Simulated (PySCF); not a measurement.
# C2H8BFSn: NMR shieldings, spin-spin couplings, relativistic core levels, part 2 of 2

PySCF 2.14.0. Atoms count from 0. Earlier steps stand in the parts before.

## (7) NMR shieldings: PBE0/pcJ-1 Sn:dyall-v2z, non-relativistic

The job: settings as JSON, then the geometry in Å.

```
{"job": {"kind": "hnmr", "xc": "PBE0", "basis": {"default": "pcJ-1", "Sn": "dyall-v2z"}, "rel": "nr"}, "charge": 0, "multiplicity": 1}
B     -0.888165    -1.344695     0.267287
C     -0.536987    -0.090855    -0.514703
Sn     1.631415    -0.245780     0.072752
C     -0.997481     1.266186    -0.064973
F     -0.091077     2.256318    -0.411699
H     -1.178964    -1.264415     1.443489
H     -0.804657    -2.437325    -0.245170
H     -0.477642    -0.180682    -1.610265
H      2.482313     0.348070    -1.280620
H      1.860607     0.717338     1.462250
H      2.102644    -1.861260     0.390143
H     -1.136071     1.296844     1.028752
H     -1.957459     1.523377    -0.544837
```

Method: PBE0/pcJ-1 Sn:dyall-v2z GIAO NMR shielding, non-relativistic, Gaussian nuclei, gas phase.

The log of the run:

```text
non-relativistic SCF
coarse grid: 48648 points
cycle   1  E = -6230.2332742056  dE = -1.722e+02  |g| = 7.065e+00  |ddm| = 3.304e+00
cycle   2  E = -6230.2611222840  dE = -2.785e-02  |g| = 2.316e+00  |ddm| = 1.201e+00
cycle   3  E = -6230.3569779068  dE = -9.586e-02  |g| = 1.183e+00  |ddm| = 1.226e+00
cycle   4  E = -6230.4598643885  dE = -1.029e-01  |g| = 1.890e-01  |ddm| = 6.214e-01
cycle   5  E = -6230.4645671759  dE = -4.703e-03  |g| = 5.111e-02  |ddm| = 1.325e-01
cycle   6  E = -6230.4648884285  dE = -3.213e-04  |g| = 6.112e-03  |ddm| = 3.115e-02
cycle   7  E = -6230.4648932092  dE = -4.781e-06  |g| = 2.627e-03  |ddm| = 7.134e-03
final grid: 102248 points
cycle   8  E = -6230.4650658817  dE =  1.705e-06  |g| = 3.858e-03  |ddm| = 5.298e-03
cycle   9  E = -6230.4650616999  dE =  4.182e-06  |g| = 5.787e-03  |ddm| = 7.462e-03
cycle  10  E = -6230.4650694135  dE = -7.714e-06  |g| = 2.823e-04  |ddm| = 4.374e-03
cycle  11  E = -6230.4650694270  dE = -1.357e-08  |g| = 7.514e-05  |ddm| = 2.397e-04
cycle  12  E = -6230.4650694278  dE = -7.867e-10  |g| = 1.878e-05  |ddm| = 4.893e-05
converged SCF energy = -6230.4650694278
check of the scalar solution
cycle   1  E = -6230.4650694278  dE = -6.230e+03  |FDS-SDF| = 1.878e-05
cycle   2  E = -6230.4650694278  dE = -1.182e-11  |FDS-SDF| = 1.791e-05
converged, E = -6230.4650694278

Field gradients (au) and densities at the nuclei (bohr^-3)
atom        Vxx        Vyy        Vzz        centre      nuclear mean
  0 B     -0.2357    -0.2550     0.4907         70.697         70.696
  1 C      0.0074     0.2572    -0.2646        125.242        125.240
  2 Sn    -0.6824    -0.8920     1.5745      87231.183      86941.198
  3 C     -0.2147    -0.3090     0.5237        125.207        125.204
  4 F     -1.3837    -1.5364     2.9200        444.769        444.743
  5 H     -0.0869    -0.1067     0.1936          0.452          0.452
  6 H     -0.0885    -0.1092     0.1976          0.454          0.454
  7 H     -0.1318    -0.1550     0.2868          0.467          0.467
  8 H     -0.0591    -0.0622     0.1213          0.397          0.397
  9 H     -0.0589    -0.0622     0.1212          0.397          0.397
 10 H     -0.0588    -0.0599     0.1187          0.396          0.396
 11 H     -0.1253    -0.1412     0.2665          0.481          0.481
 12 H     -0.1251    -0.1432     0.2684          0.480          0.480

Core orbital energies (eV)
atom   shell        mean    spread
  2 Sn 1s       -28060.574   0.000
  2 Sn 2s        -4163.060   0.000
  2 Sn 3s         -810.496   0.000
  2 Sn 4s         -130.939   0.000
  2 Sn 5s          -15.153   0.000
  2 Sn 2p        -3891.999   0.014
  2 Sn 3p         -698.294   0.048
  2 Sn 4p          -93.082   0.077
  2 Sn 3d         -490.833   0.042
  2 Sn 4d          -30.259   0.150

Shielding tensors (ppm)
atom      isotropic    diamagn.    paramagn.     s11        s22        s33       span
  0 B        45.48      191.83     -146.35     -20.31      23.02     133.73     154.04
  1 C       119.18      254.82     -135.64      48.82     137.02     171.69     122.87
  2 Sn     3033.48     5091.28    -2057.80    2893.83    3041.35    3165.27     271.43
  3 C        96.19      241.18     -144.99      57.55      84.48     146.53      88.98
  4 F       376.83      475.41      -98.58     303.18     363.47     463.84     160.66
  5 H        25.34       29.40       -4.05      19.62      25.87      30.53      10.91
  6 H        25.32       29.37       -4.05      20.14      25.29      30.53      10.38
  7 H        27.25       31.69       -4.44      23.38      24.74      33.62      10.24
  8 H        27.22       28.40       -1.19      18.98      20.37      42.30      23.32
  9 H        27.42       28.50       -1.08      19.02      20.67      42.58      23.57
 10 H        27.51       28.09       -0.58      19.26      20.77      42.50      23.24
 11 H        26.58       29.02       -2.44      22.30      25.92      31.51       9.21
 12 H        26.21       28.01       -1.81      21.28      25.99      31.35      10.08
```

Run time: 89 s. Hardware: 1 thread of Arm Neoverse V2, shared host; peak memory 1.5 GiB.

## (8) Spin-spin couplings: PBE0/pcJ-1 Sn:dyall-v2z, non-relativistic

The job, as its differences from that of step 7:

```diff
@@ -1,2 +1,2 @@
-{"job": {"kind": "hnmr", "xc": "PBE0", "basis": {"default": "pcJ-1", "Sn": "dyall-v2z"}, "rel": "nr"}, "charge": 0, "multiplicity": 1}
+{"job": {"kind": "hj", "xc": "PBE0", "basis": {"default": "pcJ-1", "Sn": "dyall-v2z"}, "rel": "nr", "atoms": [2]}, "charge": 0, "multiplicity": 1}
 B     -0.888165    -1.344695     0.267287
```

With the program's defaults for keys left out, this is: PBE0/pcJ-1 Sn:dyall-v2z indirect spin-spin coupling, non-relativistic, Gaussian nuclei, gas phase.

The log of the run:

```text
non-relativistic SCF
coarse grid: 48648 points
cycle   1  E = -6230.2332742056  dE = -1.722e+02  |g| = 7.065e+00  |ddm| = 3.304e+00
cycle   2  E = -6230.2611222840  dE = -2.785e-02  |g| = 2.316e+00  |ddm| = 1.201e+00
cycle   3  E = -6230.3569779068  dE = -9.586e-02  |g| = 1.183e+00  |ddm| = 1.226e+00
cycle   4  E = -6230.4598643885  dE = -1.029e-01  |g| = 1.890e-01  |ddm| = 6.214e-01
cycle   5  E = -6230.4645671759  dE = -4.703e-03  |g| = 5.111e-02  |ddm| = 1.325e-01
cycle   6  E = -6230.4648884285  dE = -3.213e-04  |g| = 6.112e-03  |ddm| = 3.115e-02
cycle   7  E = -6230.4648932092  dE = -4.781e-06  |g| = 2.627e-03  |ddm| = 7.134e-03
final grid: 102248 points
cycle   8  E = -6230.4650658817  dE =  1.705e-06  |g| = 3.858e-03  |ddm| = 5.298e-03
cycle   9  E = -6230.4650616999  dE =  4.182e-06  |g| = 5.787e-03  |ddm| = 7.462e-03
cycle  10  E = -6230.4650694135  dE = -7.714e-06  |g| = 2.823e-04  |ddm| = 4.374e-03
cycle  11  E = -6230.4650694270  dE = -1.357e-08  |g| = 7.514e-05  |ddm| = 2.397e-04
cycle  12  E = -6230.4650694278  dE = -7.867e-10  |g| = 1.878e-05  |ddm| = 4.893e-05
converged SCF energy = -6230.4650694278
two-component SCF
cycle   1  E = -6230.4650694278  dE = -6.230e+03  |FDS-SDF| = 1.878e-05
cycle   2  E = -6230.4650694279  dE = -1.328e-10  |FDS-SDF| = 1.791e-05
converged, E = -6230.4650694279

Indirect spin-spin couplings
  i        j     bonds      J/Hz   K/1e19 T2/J   anisotropy/Hz
  2 119Sn   0  11B    2       30.23      -20.91       -22.4
  2 119Sn   1  13C    1      -17.47       15.42      -269.0
  2 119Sn   3  13C    2       29.02      -25.61        14.1
  2 119Sn   4  19F    3     -153.50       36.20       -82.0
  2 119Sn   5   1H    3       12.02       -2.67       -11.3
  2 119Sn   6   1H    3       11.36       -2.52       -10.9
  2 119Sn   7   1H    2       62.98      -13.98       -41.4
  2 119Sn   8   1H    1    -1660.71      368.69      -297.9
  2 119Sn   9   1H    1    -1607.15      356.80      -302.0
  2 119Sn  10   1H    1    -1405.03      311.93      -324.7
  2 119Sn  11   1H    3      -12.76        2.83        -6.1
  2 119Sn  12   1H    3      -71.71       15.92       -19.7
```

It took 2.9 min on 1 thread of Arm Neoverse V2, shared host; peak memory 1.3 GiB.

## (9) Shieldings side by side

```
                                              run     Sn2     F4     C1    C3    H9    B0    H8     time
      step 3, PBE0/pcJ-1 Sn:dyall-v2z, spin–orbit  3864.6  381.4  119.8  97.6  26.7  45.6  27.1  4.6 min
       step 6, PBE0/pcJ-1 Sn:dyall-v2z, spin-free  3034.1  378.0  117.4  96.0  27.0  45.1  26.7     98 s
step 7, PBE0/pcJ-1 Sn:dyall-v2z, non-relativistic  3033.5  376.8  119.2  96.2  27.4  45.5  27.2     89 s
```

## (10) Outcome

The summary covers parts 1 to 2.

| quantity | value |
| --- | --- |
| point group | C1 |
| rotational constants (main isotopes) | 3.93, 1.85, 1.35 GHz |
| energy from spin-orbit coupling (step 3, PBE0/pcJ-1 Sn:dyall-v2z, spin–orbit) | -0.8362 Eh |
| shieldings (step 3, PBE0/pcJ-1 Sn:dyall-v2z, spin–orbit) | B0 45.6, C1 119.8, Sn2 3864.6, C3 97.6, F4 381.4 ppm |
| energy from spin-orbit coupling (step 4, PBE0/pcJ-1 Sn:dyall-v2z, spin–orbit) | -0.8362 Eh |
| largest reduced coupling (step 4, PBE0/pcJ-1 Sn:dyall-v2z, spin–orbit) | Sn2–H8: J = -2164.4 Hz, K = 481·10¹⁹ T²/J |
| Sn2 3d5/2 binding energy (step 5, PBE0/pcJ-1 Sn:dyall-v2z, spin–orbit) | 490.6 eV, 3d3/2 499.2 eV |
| energy from spin-orbit coupling (step 5, PBE0/pcJ-1 Sn:dyall-v2z, spin–orbit) | -0.8362 Eh |
| shieldings (step 6, PBE0/pcJ-1 Sn:dyall-v2z, spin-free) | B0 45.1, C1 117.4, Sn2 3034.1, C3 96.0, F4 378.0 ppm |
| shieldings (step 7, PBE0/pcJ-1 Sn:dyall-v2z, non-relativistic) | B0 45.5, C1 119.2, Sn2 3033.5, C3 96.2, F4 376.8 ppm |
| largest reduced coupling (step 8, PBE0/pcJ-1 Sn:dyall-v2z, non-relativistic) | Sn2–H8: J = -1660.7 Hz, K = 369·10¹⁹ T²/J |

In words: The optimisation took 14 steps and gained 0.297 eV; among the close pairs (by a distance rule), B0–H6 changed most, from 1.146 to 1.210 Å. No frequency check was run at this level, so the end point may be a saddle. In step 3, Sn2 has the widest tensor, 289 ppm. Couplings to heavy atoms from non-relativistic runs lack large relativistic terms. Sn2 moves most between the runs, by 831 ppm; the labels say what changes from run to run.
